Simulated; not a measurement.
**Rb2Zr: a trial structure relaxed**

Where does Rb2Zr go from the start given, cubic Laves (C15) type (Fd-3m, No. 227)?

Program: an electronic-structure code. Level of theory: DFT PBE, scalar-relativistic, plane waves, PAW. These are calculated values, not measurements.

## (1) The starting structure

It takes space group Fd-3m (No. 227, cubic). The conventional cell has a = 9.258 Å, b = 9.258 Å, c = 9.258 Å, α = 90.00°, β = 90.00°, γ = 90.00°. Rb (site symmetry -3m) is surrounded by 6 Rb at 3.27 Å. Zr (site symmetry -43m) has 12 Rb at 3.84 Å and 4 Zr at 4.01 Å as nearest neighbours.

As a file:

```cif
data_structure
_symmetry_space_group_name_H-M 'Fd-3m:1'
_symmetry_Int_Tables_number 227
_cell_length_a 9.2579
_cell_length_b 9.2579
_cell_length_c 9.2579
_cell_angle_alpha 90.000
_cell_angle_beta 90.000
_cell_angle_gamma 90.000
_cell_volume 793.48
loop_
_atom_site_label
_atom_site_type_symbol
_atom_site_symmetry_multiplicity
_atom_site_Wyckoff_symbol
_atom_site_fract_x
_atom_site_fract_y
_atom_site_fract_z
_atom_site_occupancy
Rb1 Rb 16 c 0.12500 0.12500 0.12500 1
Zr1 Zr 8 b 0.00000 0.00000 0.50000 1
```

## (2) Quick check of gap, pressure and forces

Input file input.yaml:

```yaml
crystal:
  lattice:
    - [0.0, 4.6289478635, 4.6289478635]
    - [4.6289478635, 0.0, 4.6289478635]
    - [4.6289478635, 4.6289478635, 0.0]
  atoms:
    - { symbol: Rb, position: [0.625, 0.625, 0.625] }
    - { symbol: Rb, position: [0.125, 0.625, 0.625] }
    - { symbol: Rb, position: [0.625, 0.625, 0.125] }
    - { symbol: Rb, position: [0.625, 0.125, 0.625] }
    - { symbol: Zr, position: [0.0, 0.0, 0.0] }
    - { symbol: Zr, position: [0.25, 0.25, 0.25] }
basis:
  ecutwfc: 420
kpoints:
  mp_grid: { grid: [4, 4, 4] }
hamiltonian:
  xc: pbe
scf:
  occupations: { method: gaussian, width: 0.1 }
  lower_state_search: "off"
output:
  forces: true
  stress: true
  eigenvalues: true
```

Run with:

```sh
$ dft run input.yaml --threads 1 --pin off --max-ram 2560MiB --backend cpu --events-out ev --progress --plain --runs-dir out
```

Output, shortened:

```text
Warning: RAYON_NUM_THREADS=1 ignored (pool sized by the plan → 1); use --threads N
[...]
Pseudopotentials: kind: paw
Pseudopotential: Rb, paw, valence charge 9, recommended cutoff 420 eV (normal), Rb.paw
Pseudopotential: Zr, paw, valence charge 12, recommended cutoff 420 eV (normal), Zr.paw
Functional definition: PBE
[...]
Crystal: 6 atoms, lattice volume = 198.370 Å³
Basis set: ecut = 420 eV, 3839 PW (Γ), exchange–correlation on 90×90×90 points (8 copies of the dense FFT grid, shifted against one another)
Bands: 36, of which v1, the nominal top of the filled ones, is band 30 counted from 1 (29 counted from 0)
Symmetry: 48 space group operations
Space group: Fd-3m (ITA 227), of the structure as read, at distance tolerance 5.8e-5 Å
k-points: 8 of 64
[...]
SCF iter   1: F=—  HF=-21427.422815 eV  |F-HF|=—  |Δ(HF+E_count)|=         —  Δρ=4.70e-3  dr2=1.57e-1  ethr=1.77e-3  ⟨swp⟩=8.5  Hψ=1358  notcnv=0
[...]
SCF iter   6: F=-21427.396900 eV  HF=-21427.396900 eV  |F-HF|=3.02e-8  |Δ(HF+E_count)|=   5.66e-7  Δρ=5.46e-6  dr2=5.58e-8  ethr=1.67e-10  ⟨swp⟩=7.8  Hψ=1392  notcnv=0
[...]
SCF converged after 6 iterations
Free energy (F): -21427.396900 eV
[...]
E sigma→0 (E₀):  -21427.372210 eV
Entropy (-TS):   -0.049381 eV (-8.230 meV/atom)
Fermi energy:    8.845693 eV
[...]
--- Forces (eV/Å), atoms counted from 1 ---
  atom   1  Rb     0.00000000    -0.00000000    -0.00000000
  atom   2  Rb     0.00000000    -0.00000000     0.00000000
  atom   3  Rb     0.00000000    -0.00000000     0.00000000
  atom   4  Rb     0.00000000     0.00000000    -0.00000000
  atom   5  Zr     0.00000000    -0.00000000     0.00000000
  atom   6  Zr     0.00000000     0.00000000     0.00000000
[...]
--- Stress (GPa, compression-positive) ---
        5.045206       0.000000      -0.000000
        0.000000       5.045206       0.000000
       -0.000000      -0.000000       5.045206
  P = ⅓ Tr σ = 5.0452 GPa (50.452 kbar)
--- Band table (eV; the first three rows and the last of 8) ---
[...]
```

It took 3.7 s on 1 thread of Arm Neoverse V1, shared host; peak memory 0.41 GiB.

Read-out: pressure 5.0 GPa, largest force 0.00 eV/Å, gap on this mesh none (metal). Stress or forces are large, so a loose relaxation on a coarse mesh comes first.

## (3) Rough relaxation on the coarse mesh

Edit input.yaml of step 2 so:

```diff
@@ -25 +25,6 @@
   eigenvalues: true
+relax:
+  adjacent_minimum: "off"
+  f_tol: 0.04
+  max_steps: 70
+  cell: { stress_tol: 0.4 }
```

Run with:

```sh
$ dft run input.yaml --threads 1 --pin off --max-ram 2560MiB --backend cpu --events-out ev --progress --plain --runs-dir out
```

Output:

```text
Warning: RAYON_NUM_THREADS=1 ignored (pool sized by the plan → 1); use --threads N
Engine: dft, aarch64-unknown-linux-gnu
[... 4 set-up lines as earlier in the session ...]
  parameter kappa = 0.804
  parameter beta = 0.06672455060314922
  exchange = pbe_x(kappa = kappa, mu = beta*pi^2/3)
  correlation = pbe_c(beta = beta)
Crystal: 6 atoms, lattice volume = 198.370 Å³
Basis set: ecut = 420 eV, 3839 PW (Γ), exchange–correlation on 90×90×90 points (8 copies of the dense FFT grid, shifted against one another)
Bands: 36, of which v1, the nominal top of the filled ones, is band 30 counted from 1 (29 counted from 0)
[... 2 set-up lines as earlier in the session ...]
k-points: 8 of 64
Non-local potential: Rb, projectors of the file, l = 0: 3, l = 1: 2, l = 2: 2
Non-local potential: Zr, projectors of the file, l = 0: 3, l = 1: 2, l = 2: 2, l = 3: 2
PAW form: soft (Blöchl's): semilocal exchange-correlation on the pseudo side does not see the compensation charge
PAW one-centre angular grid: Rb, 110 points (default); XC on 64 Gauss nodes
PAW one-centre angular grid: Zr, 590 points (default); XC on 64 Gauss nodes
Initial density: superposition of atomic densities (neutral atoms: chi_scale 0, normalization atom), corrected by the library's trained network
Initial wavefunctions: pseudopotential atomic-orbital guess
Functional: x = pbe(κ = 0.804, μ = 0.2195149727645171), c = pbe(β = 0.06672455060314922)
SCF iter   1: F=—  HF=-21427.422815 eV  |F-HF|=—  |Δ(HF+E_count)|=         —  Δρ=4.70e-3  dr2=1.57e-1  ethr=1.77e-3  ⟨swp⟩=8.5  Hψ=1358  notcnv=0
preconditioner: auto → Resta (q_TF=auto, 2.235 Å⁻¹)  ε∞=3.7  [insulator: Δε(μ)=0.125 eV  Ē_g=9.576 eV  σ=0.100 eV  W_gap=0.50  n_scr=26 (ndim 8)  ℏωp=15.8 eV  f_vac=0.000  D(μ)=10.83/eV (n_scr^D=112)  ε∞_Penn≈3.7]
SCF iter   2: F=—  HF=-21427.397600 eV  |F-HF|=—  |Δ(HF+E_count)|=   2.52e-2  Δρ=2.02e-3  dr2=1.33e-2  ethr=2.61e-4  ⟨swp⟩=2.0  Hψ=382  notcnv=0  defer=1
SCF iter   3: F=—  HF=-21427.396532 eV  |F-HF|=—  |Δ(HF+E_count)|=   1.07e-3  Δρ=8.43e-4  dr2=1.58e-3  ethr=2.22e-5  ⟨swp⟩=2.1  Hψ=352  notcnv=0  defer=1
SCF iter   4: F=—  HF=-21427.396736 eV  |F-HF|=—  |Δ(HF+E_count)|=   2.04e-4  Δρ=1.39e-4  dr2=4.22e-5  ethr=2.64e-6  ⟨swp⟩=2.4  Hψ=478  notcnv=0  defer=1
SCF iter   5: F=—  HF=-21427.396900 eV  |F-HF|=—  |Δ(HF+E_count)|=   1.64e-4  Δρ=1.99e-5  dr2=8.69e-7  ethr=7.04e-8  ⟨swp⟩=2.1  Hψ=455  notcnv=0  defer=1
SCF iter   6: F=-21427.396900 eV  HF=-21427.396900 eV  |F-HF|=3.02e-8  |Δ(HF+E_count)|=   5.66e-7  Δρ=5.46e-6  dr2=5.58e-8  ethr=1.67e-10  ⟨swp⟩=7.8  Hψ=1392  notcnv=0
SCF 1 converged in 6 iterations: F = -21427.396900 eV  dr2 = 5.58e-8
relax step   1: F+E_penalty+E_count = -21427.39690022 eV  Δ(F+E_penalty+E_count) = +0.000e0 eV  max|allowed force component| = 4.048e-18 eV/Å  Δτ_max = 0.0000 Å  P = +5.045 GPa  Ω = 198.370 Å³  (6 SCF iters, dr2 threshold 1.00e-7 eV, accepted)
Crystal: 6 atoms, lattice volume = 226.622 Å³
Basis set: ecut = 420 eV, 4477 PW (Γ), exchange–correlation on 90×90×90 points (8 copies of the dense FFT grid, shifted against one another)
Initial density: handed on by an earlier stage of this run
Initial wavefunctions: those handed on with the density
iter 1 solved again at ethr=2.92e-4 eV; its pass at ethr=3.10e-3 eV (dr2=1.75e-1 eV) is discarded
SCF iter   1: F=—  HF=-21428.048769 eV  |F-HF|=—  |Δ(HF+E_count)|=         —  Δρ=4.34e-3  dr2=1.74e-1  ethr=2.92e-4  ⟨swp⟩=1.0  Hψ=1424  notcnv=0
preconditioner: auto → Kerker (q_TF=auto, 2.186 Å⁻¹)  [metal: Δε(μ)=0.109 eV  Ē_g=9.424 eV  σ=0.100 eV  W_gap=0.49  n_scr=50 (ndim 8)  ℏωp=14.8 eV  f_vac=0.000  D(μ)=14.32/eV (n_scr^D=168)]
SCF iter   2: F=—  HF=-21428.027227 eV  |F-HF|=—  |Δ(HF+E_count)|=   2.15e-2  Δρ=2.76e-3  dr2=7.89e-2  ethr=2.90e-4  ⟨swp⟩=1.0  Hψ=288  notcnv=0
preconditioner: auto → Resta (q_TF=auto, 2.186 Å⁻¹)  ε∞=3.5  [insulator: Δε(μ)=0.121 eV  Ē_g=9.373 eV  σ=0.100 eV  W_gap=0.53  n_scr=50 (ndim 8)  ℏωp=14.8 eV  f_vac=0.000  D(μ)=13.99/eV (n_scr^D=136)  ε∞_Penn≈3.5]
SCF iter   3: F=—  HF=-21428.007858 eV  |F-HF|=—  |Δ(HF+E_count)|=   1.94e-2  Δρ=6.53e-4  dr2=8.32e-4  ethr=1.32e-4  ⟨swp⟩=2.0  Hψ=336  notcnv=0
SCF iter   4: F=—  HF=-21428.008193 eV  |F-HF|=—  |Δ(HF+E_count)|=   3.36e-4  Δρ=1.35e-4  dr2=5.90e-5  ethr=1.39e-6  ⟨swp⟩=3.1  Hψ=555  notcnv=0
SCF iter   5: F=—  HF=-21428.008342 eV  |F-HF|=—  |Δ(HF+E_count)|=   1.49e-4  Δρ=2.93e-5  dr2=4.34e-6  ethr=9.84e-8  ⟨swp⟩=2.9  Hψ=541  notcnv=0
SCF iter   6: F=-21428.008342 eV  HF=-21428.008342 eV  |F-HF|=1.50e-8  |Δ(HF+E_count)|=   3.71e-7  Δρ=4.98e-6  dr2=5.85e-8  ethr=1.00e-9  ⟨swp⟩=8.5  Hψ=1353  notcnv=0
SCF 2 converged in 6 iterations: F = -21428.008342 eV  dr2 = 5.85e-8
relax step   2: F+E_penalty+E_count = -21428.00834214 eV  Δ(F+E_penalty+E_count) = -6.114e-1 eV  max|allowed force component| = 2.429e-17 eV/Å  Δτ_max = 0.0000 Å  P = +2.150 GPa  Ω = 226.622 Å³  energy of the carried Pulay correction = -8.090e-4 eV  (6 SCF iters, dr2 threshold 6.00e-7 eV, accepted)
Crystal: 6 atoms, lattice volume = 253.333 Å³
Basis set: ecut = 420 eV, 4957 PW (Γ), exchange–correlation on 90×90×90 points (8 copies of the dense FFT grid, shifted against one another)
iter 1 solved again at ethr=1.06e-4 eV; its pass at ethr=3.10e-3 eV (dr2=6.35e-2 eV) is discarded
SCF iter   1: F=—  HF=-21428.233943 eV  |F-HF|=—  |Δ(HF+E_count)|=         —  Δρ=2.81e-3  dr2=6.42e-2  ethr=1.06e-4  ⟨swp⟩=1.2  Hψ=1390  notcnv=0
preconditioner: auto → Kerker (q_TF=auto, 2.146 Å⁻¹)  [metal: Δε(μ)=0.090 eV  Ē_g=8.979 eV  σ=0.100 eV  W_gap=0.45  n_scr=50 (ndim 8)  ℏωp=13.7 eV  f_vac=0.000  D(μ)=17.37/eV (n_scr^D=168)]
SCF iter   2: F=—  HF=-21428.225807 eV  |F-HF|=—  |Δ(HF+E_count)|=   8.14e-3  Δρ=1.87e-3  dr2=3.36e-2  ethr=1.06e-4  ⟨swp⟩=1.0  Hψ=288  notcnv=0
SCF iter   3: F=—  HF=-21428.217149 eV  |F-HF|=—  |Δ(HF+E_count)|=   8.66e-3  Δρ=4.36e-4  dr2=7.73e-4  ethr=5.61e-5  ⟨swp⟩=2.0  Hψ=336  notcnv=0
SCF iter   4: F=—  HF=-21428.217226 eV  |F-HF|=—  |Δ(HF+E_count)|=   7.65e-5  Δρ=1.19e-4  dr2=6.38e-5  ethr=1.29e-6  ⟨swp⟩=3.0  Hψ=559  notcnv=0
SCF iter   5: F=—  HF=-21428.217384 eV  |F-HF|=—  |Δ(HF+E_count)|=   1.58e-4  Δρ=3.70e-5  dr2=6.44e-6  ethr=1.06e-7  ⟨swp⟩=2.6  Hψ=475  notcnv=0
SCF iter   6: F=-21428.217385 eV  HF=-21428.217385 eV  |F-HF|=5.00e-8  |Δ(HF+E_count)|=   9.40e-7  Δρ=1.13e-5  dr2=5.16e-7  ethr=1.00e-9  ⟨swp⟩=5.9  Hψ=1341  notcnv=0
SCF 3 converged in 6 iterations: F = -21428.217385 eV  dr2 = 5.16e-7
relax step   3: F+E_penalty+E_count = -21428.21738531 eV  Δ(F+E_penalty+E_count) = -2.090e-1 eV  max|allowed force component| = 2.043e-17 eV/Å  Δτ_max = 0.0000 Å  P = +0.501 GPa  Ω = 253.333 Å³  energy of the carried Pulay correction = -1.482e-3 eV  (6 SCF iters, dr2 threshold 6.00e-7 eV, accepted)
Crystal: 6 atoms, lattice volume = 262.721 Å³
Basis set: ecut = 420 eV, 5065 PW (Γ), exchange–correlation on 90×90×90 points (8 copies of the dense FFT grid, shifted against one another)
iter 1 solved again at ethr=7.84e-6 eV; its pass at ethr=3.10e-3 eV (dr2=4.70e-3 eV) is discarded
SCF iter   1: F=—  HF=-21428.235204 eV  |F-HF|=—  |Δ(HF+E_count)|=         —  Δρ=8.44e-4  dr2=4.79e-3  ethr=7.84e-6  ⟨swp⟩=1.9  Hψ=1374  notcnv=0
preconditioner: auto → Kerker (q_TF=auto, 2.133 Å⁻¹)  [metal: Δε(μ)=0.085 eV  Ē_g=8.799 eV  σ=0.100 eV  W_gap=0.44  n_scr=50 (ndim 8)  ℏωp=13.3 eV  f_vac=0.000  D(μ)=18.20/eV (n_scr^D=180)]
SCF iter   2: F=—  HF=-21428.234534 eV  |F-HF|=—  |Δ(HF+E_count)|=   6.70e-4  Δρ=5.40e-4  dr2=2.51e-3  ethr=7.84e-6  ⟨swp⟩=1.0  Hψ=288  notcnv=0
SCF iter   3: F=—  HF=-21428.233895 eV  |F-HF|=—  |Δ(HF+E_count)|=   6.39e-4  Δρ=1.15e-4  dr2=7.95e-5  ethr=4.19e-6  ⟨swp⟩=2.0  Hψ=336  notcnv=0
SCF iter   4: F=—  HF=-21428.234042 eV  |F-HF|=—  |Δ(HF+E_count)|=   1.46e-4  Δρ=4.03e-5  dr2=4.87e-6  ethr=1.33e-7  ⟨swp⟩=2.0  Hψ=340  notcnv=0
iter 5 did not close the SCF: its close was put off for the readings that it lacked (scf_convergence_deferred on its scf_iter line)
SCF iter   5: F=-21428.234044 eV  HF=-21428.234044 eV  |F-HF|=6.66e-8  |Δ(HF+E_count)|=   1.88e-6  Δρ=9.03e-6  dr2=3.03e-7  ethr=8.12e-9  ⟨swp⟩=2.2  Hψ=454  notcnv=0
SCF iter   6: F=-21428.234044 eV  HF=-21428.234044 eV  |F-HF|=1.60e-8  |Δ(HF+E_count)|=   3.92e-8  Δρ=3.51e-6  dr2=5.38e-8  ethr=5.04e-10  ⟨swp⟩=3.5  Hψ=1226  notcnv=0
SCF 4 converged in 6 iterations: F = -21428.234044 eV  dr2 = 5.38e-8
relax step   4: F+E_penalty+E_count = -21428.23404376 eV  Δ(F+E_penalty+E_count) = -1.666e-2 eV  max|allowed force component| = 1.099e-17 eV/Å  Δτ_max = 0.0000 Å  P = +0.087 GPa  Ω = 262.721 Å³  energy of the carried Pulay correction = -1.700e-3 eV  (6 SCF iters, dr2 threshold 6.00e-7 eV, accepted)
Basis set: ecut = 420 eV, 5065 PW (Γ), exchange–correlation on 100×100×100 points (8 copies of the dense FFT grid, shifted against one another)
Initial wavefunctions: pseudopotential atomic-orbital guess (no wavefunctions were taken with the density)
iter 1 solved again at ethr=1.92e-6 eV; its pass at ethr=3.10e-3 eV (dr2=1.15e-3 eV) is discarded
SCF iter   1: F=—  HF=-21428.237104 eV  |F-HF|=—  |Δ(HF+E_count)|=         —  Δρ=1.79e-4  dr2=1.06e-5  ethr=1.92e-6  ⟨swp⟩=3.2  Hψ=1954  notcnv=0
preconditioner: auto → Kerker (q_TF=auto, 2.133 Å⁻¹)  [metal: Δε(μ)=0.087 eV  Ē_g=8.862 eV  σ=0.100 eV  W_gap=0.45  n_scr=50 (ndim 8)  ℏωp=13.4 eV  f_vac=0.000  D(μ)=18.10/eV (n_scr^D=180)]
SCF iter   2: F=—  HF=-21428.237152 eV  |F-HF|=—  |Δ(HF+E_count)|=   4.79e-5  Δρ=9.44e-5  dr2=3.04e-6  ethr=1.76e-8  ⟨swp⟩=2.2  Hψ=533  notcnv=0
SCF iter   3: F=—  HF=-21428.236993 eV  |F-HF|=—  |Δ(HF+E_count)|=   1.58e-4  Δρ=4.81e-6  dr2=4.22e-8  ethr=5.06e-9  ⟨swp⟩=2.0  Hψ=528  notcnv=0
SCF iter   4: F=—  HF=-21428.236993 eV  |F-HF|=—  |Δ(HF+E_count)|=   5.39e-9  Δρ=9.88e-7  dr2=7.82e-9  ethr=7.03e-11  ⟨swp⟩=3.0  Hψ=512  notcnv=0
iter 5 did not close the SCF: its close was put off for the readings that it lacked (scf_convergence_deferred on its scf_iter line)
SCF iter   5: F=-21428.236993 eV  HF=-21428.236993 eV  |F-HF|=1.35e-10  |Δ(HF+E_count)|=  8.04e-10  Δρ=4.09e-7  dr2=7.20e-10  ethr=1.30e-11  ⟨swp⟩=2.0  Hψ=325  notcnv=0
SCF iter   6: F=-21428.236993 eV  HF=-21428.236993 eV  |F-HF|=1.82e-11  |Δ(HF+E_count)|=  2.55e-11  Δρ=9.70e-8  dr2=4.83e-11  ethr=1.20e-12  ⟨swp⟩=2.2  Hψ=898  notcnv=0
SCF 5 converged in 6 iterations: F = -21428.236993 eV  dr2 = 4.83e-11
relax step   5: F+E_penalty+E_count = -21428.23699327 eV  Δ(F+E_penalty+E_count) = -2.950e-3 eV  max|allowed force component| = 1.696e-17 eV/Å  Δτ_max = 0.0000 Å  P = +0.097 GPa  Ω = 262.721 Å³  stress off target by 9.73e-2 GPa  SCF on the basis re-selected at this cell (its energy is not comparable with the rows above)  (6 SCF iters)
basis re-selected at this cell: Δ(F+E_penalty+E_count) = -2.950e-3 eV, ΔP = +0.010 GPa vs the last step (what re-selecting the basis moved, of the pressure what is left beyond the Pulay correction that the steps carried, after the strain that the cell walked since its last selection, with what the two solves' SCF thresholds leave and, on support functions, any second-order correction that the steps lacked; it is no measure of the basis error at this ecutwfc). The dense FFT grid was sized anew with the basis: this SCF ran on 50×50×50 points, the steps before it on 45×45×45, so part of this shift can come from that change (see relax.cell in the input reference). This SCF's stress stands 9.73e-2 GPa from its target on what of the cell is left free (relax.cell.stress_tol is 4.00e-1 GPa) and its largest allowed force component is 1.70e-17 eV/Å (relax.f_tol is 4.00e-2 eV/Å): within both
SCF converged after 6 iterations
Free energy (F): -21428.236993 eV
Harris-Foulkes:  -21428.236993 eV  (|F-HF|=1.82e-11)
Internal energy: -21428.146512 eV  (E = F + TS)
E sigma→0 (E₀):  -21428.191752 eV
Entropy (-TS):   -0.090482 eV (-15.080 meV/atom)
Fermi energy:    6.088797 eV
--- Per-component energies (eV) ---
  E_band       = -715.872914
  E_kinetic    = 1420.872652
  E_local      = -4071.001289  (includes V_loc(G=0)·N_el)
  E_nonlocal   = 861.092259
  E_hartree    = 1149.340179
  E_xc         = -835.333540
  E_vxc        = -915.872591  (∫ρ·V_xc dr)
  E_paw        = -16381.085601  (= ΣΔE_a)
  E_vpaw       = -309.644052  (= ΣTr[D̂ρ^β])
  E_aug_tail   = 0.000047  (compensation charges beyond the density's cutoff)
  E_ewald      = -3572.031219
  E_smearing   = -0.090482  (= −TS)
  E_closure    = -0.000000  (closes the sum)
  Σ components = -21428.236993   (vs F -21428.236993, Δ=0.00e0)
--- Forces (eV/Å), atoms counted from 1 ---
  atom   1  Rb     0.00000000     0.00000000     0.00000000
  atom   2  Rb     0.00000000     0.00000000     0.00000000
  atom   3  Rb     0.00000000    -0.00000000    -0.00000000
  atom   4  Rb    -0.00000000    -0.00000000    -0.00000000
  atom   5  Zr    -0.00000000    -0.00000000    -0.00000000
  atom   6  Zr     0.00000000     0.00000000     0.00000000
  max |Σ_I F_I| component: 5.78e-18 eV/Å
--- Stress (GPa, compression-positive) ---
        0.097261      -0.000000      -0.000000
       -0.000000       0.097261      -0.000000
       -0.000000      -0.000000       0.097261
  P = ⅓ Tr σ = 0.0973 GPa (0.973 kbar)
--- Band table (eV; the first three rows and the last of 8) ---
  k-point 0: bands = ["-43.9628", "-43.9618", "-22.6528", "-22.4731", "-22.4731", "-22.4731", "-21.9245", "-21.9245", "-21.9245", "-21.9166", "-21.9166", "-21.9166", "-7.8908", "-7.0580", "-7.0580", "-7.0580", "-6.7588", "-6.7588", "-6.2518", "-6.2518", "-6.2518", "-6.2223", "-6.2223", "-6.2223", "2.8491", "5.7281", "5.7281", "5.7281", "6.0092", "6.1516", "6.1516", "6.4673", "6.4673", "6.4673", "6.7948", "6.7948"]
  k-point 1: bands = ["-43.9627", "-43.9619", "-22.6347", "-22.4926", "-22.4732", "-22.4732", "-21.9249", "-21.9249", "-21.9240", "-21.9168", "-21.9163", "-21.9163", "-7.7728", "-7.0358", "-7.0036", "-7.0036", "-6.7240", "-6.7240", "-6.4471", "-6.3372", "-6.3372", "-6.2421", "-6.2421", "-6.2221", "3.2179", "5.2502", "5.7291", "5.7620", "5.7620", "6.1629", "6.1629", "6.4210", "6.4210", "6.5775", "6.7542", "6.8393"]
  k-point 2: bands = ["-43.9625", "-43.9621", "-22.6095", "-22.5192", "-22.4732", "-22.4732", "-21.9252", "-21.9252", "-21.9230", "-21.9174", "-21.9160", "-21.9160", "-7.6267", "-6.9507", "-6.9507", "-6.9450", "-6.7377", "-6.5706", "-6.5706", "-6.5584", "-6.5584", "-6.2431", "-6.2431", "-6.2218", "3.9524", "4.4437", "5.3433", "5.8456", "5.8456", "6.0643", "6.0643", "6.5341", "6.5341", "6.6993", "6.6993", "6.9949"]
  k-point 7: bands = ["-43.9623", "-43.9623", "-22.5647", "-22.5647", "-22.4735", "-22.4735", "-21.9254", "-21.9254", "-21.9205", "-21.9205", "-21.9154", "-21.9154", "-7.3225", "-7.3225", "-6.8281", "-6.8281", "-6.6692", "-6.6692", "-6.5975", "-6.5975", "-6.3513", "-6.3513", "-6.3482", "-6.3482", "4.4831", "4.4831", "5.3609", "5.3609", "6.0398", "6.0398", "6.1630", "6.1630", "6.6316", "6.6316", "6.7085", "6.7085"]
--- Relaxed structure (4 steps of the walk, 4 accepted, 1 SCFs on fresh bases) ---
  F+E_penalty+E_count = -21428.23699327 eV   max|allowed force component| = 1.696e-17 eV/Å   (the final SCF, on the basis selected at the relaxed cell)
  cell:  # Å, volume = 262.7208 Å³
    - [1.191441288629414e-33, 5.083406557262319, 5.083406557262318]
    - [5.083406557262319, -3.180626761159041e-34, 5.083406557262318]
    - [5.083406557262319, 5.083406557262319, 1.9935643078703994e-33]
  atoms:
    - { symbol: Rb, position: [0.625, 0.625, 0.6250000000000002] }
    - { symbol: Rb, position: [0.12499999999999989, 0.6250000000000001, 0.625] }
    - { symbol: Rb, position: [0.625, 0.625, 0.125] }
    - { symbol: Rb, position: [0.6250000000000001, 0.12499999999999989, 0.625] }
    - { symbol: Zr, position: [3.91440274933478e-34, -3.9427429193734585e-34, -1.959055167151999e-34] }
    - { symbol: Zr, position: [0.25, 0.25, 0.25] }
```

Run time: 21 s. Hardware: 1 thread of Arm Neoverse V1, shared host; peak memory 0.48 GiB.

Step by step:

```
step  E - E(step 1) (eV/cell)  largest force component (eV/Å)  pressure (GPa)  volume (Å³)
   1                   0.0000                          0.0000            5.05       198.37
   2                  -0.6114                          0.0000            2.15       226.62
   3                  -0.8205                          0.0000            0.50       253.33
   4                  -0.8371                          0.0000            0.09       262.72
   5                  -0.8401                          0.0000            0.10       262.72
```

Step 1 is the start. Step 5 repeats the geometry before it on a plane-wave basis chosen anew for that cell, so its energy need not be comparable with the rows above.

Lengths and angles in the start's conventional setting:

|  | before | after | change |
| --- | --- | --- | --- |
| a (Å) | 9.258 | 10.167 | +9.8 % |
| b (Å) | 9.258 | 10.167 | +9.8 % |
| c (Å) | 9.258 | 10.167 | +9.8 % |
| volume (Å³/atom) | 33.06 | 43.79 | +32.4 % |
| shortest distance (Å) | 3.273 | 3.595 | +9.8 % |
| space group (0.01 Å) | Fd-3m | Fd-3m | same |

The run keeps the 48 symmetry operations of the start, so it could not have lowered the symmetry.

[end of part 1 of 2]
